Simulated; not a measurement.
# Sn: one candidate structure

Where does Sn go from the start given, omega type (P6/mmm, No. 191)?

Computed with an electronic-structure code (DFT PBEsol, scalar-relativistic, plane waves, PAW, unless a step's input says otherwise).

## (1) The system as given

It takes space group P6/mmm (No. 191, hexagonal). Conventional cell: a = 6.151 Å, b = 6.151 Å, c = 3.771 Å, α = 90.00°, β = 90.00°, γ = 120.00°. Sn (site symmetry 6/mmm) is surrounded by 14 Sn at 3.77 to 4.02 Å. Around Sn (site symmetry -6m2) lie 11 Sn at 3.55 to 4.02 Å.

As a file:

```cif
data_structure
_symmetry_space_group_name_H-M 'P6/mmm'
_symmetry_Int_Tables_number 191
_cell_length_a 6.1511
_cell_length_b 6.1511
_cell_length_c 3.7709
_cell_angle_alpha 90.000
_cell_angle_beta 90.000
_cell_angle_gamma 120.000
_cell_volume 123.56
loop_
_atom_site_label
_atom_site_type_symbol
_atom_site_symmetry_multiplicity
_atom_site_Wyckoff_symbol
_atom_site_fract_x
_atom_site_fract_y
_atom_site_fract_z
_atom_site_occupancy
Sn1 Sn 1 a 0.00000 0.00000 0.00000 1
Sn2 Sn 2 d 0.33333 0.66667 0.50000 1
```

## (2) Quick check of gap, pressure and forces

File input.yaml:

```yaml
crystal:
  lattice:
    - [6.1511416999, 0.0, 0.0]
    - [-3.07557085, 5.3270449744, 0.0]
    - [0.0, 0.0, 3.770917303]
  atoms:
    - { symbol: Sn, position: [0.0, 0.0, 0.0] }
    - { symbol: Sn, position: [0.3333333333, 0.6666666667, 0.5] }
    - { symbol: Sn, position: [0.6666666667, 0.3333333333, 0.5] }
basis:
  ecutwfc: 420
kpoints:
  mp_grid: { grid: [3, 3, 6] }
hamiltonian:
  xc: pbesol
scf:
  occupations: { method: gaussian, width: 0.1 }
  lower_state_search: "off"
output:
  forces: true
  stress: true
  eigenvalues: true
```

The program printed, shortened:

```text
[...]
SCF converged after 7 iterations
Free energy (F): -17847.552826 eV
[...]
E sigma→0 (E₀):  -17847.547703 eV
Entropy (-TS):   -0.010246 eV (-3.415 meV/atom)
Fermi energy:    5.777843 eV
[...]
--- Forces (eV/Å), atoms counted from 1 ---
  atom   1  Sn    -0.00000000     0.00000000     0.00000000
  atom   2  Sn    -0.00000000    -0.00000000     0.00000000
  atom   3  Sn     0.00000000     0.00000000     0.00000000
[...]
--- Stress (GPa, compression-positive) ---
       -8.506262       0.000000       0.000000
        0.000000      -8.506262       0.000000
        0.000000       0.000000      -9.090043
  P = ⅓ Tr σ = -8.7009 GPa (-87.009 kbar)
--- Band table (eV; the first three rows and the last of 12) ---
  k-point 0: bands = ["-15.9510", "-15.9215", "-15.9215", "-15.9174", "-15.9174", "-15.7835", "-15.7498", "-15.7366", "-15.7366", "-15.7335", "-15.7335", "-15.7198", "-15.7198", "-15.7049", "-15.7049", "-3.0904", "-0.2338", "0.0916", "4.2108", "4.2108", "4.3682", "4.3682", "7.7377", [...]
[...]
```

Wall time 2 s (1 thread of an x86-64 CPU, shared host); peak memory 0.41 GiB.

The probe gives pressure -8.7 GPa, largest force 0.00 eV/Å, gap on this mesh none (metal). With stress or forces this large, a rough relaxation on a coarse mesh goes ahead of the careful one.

(Continued in part 2 of 4.)
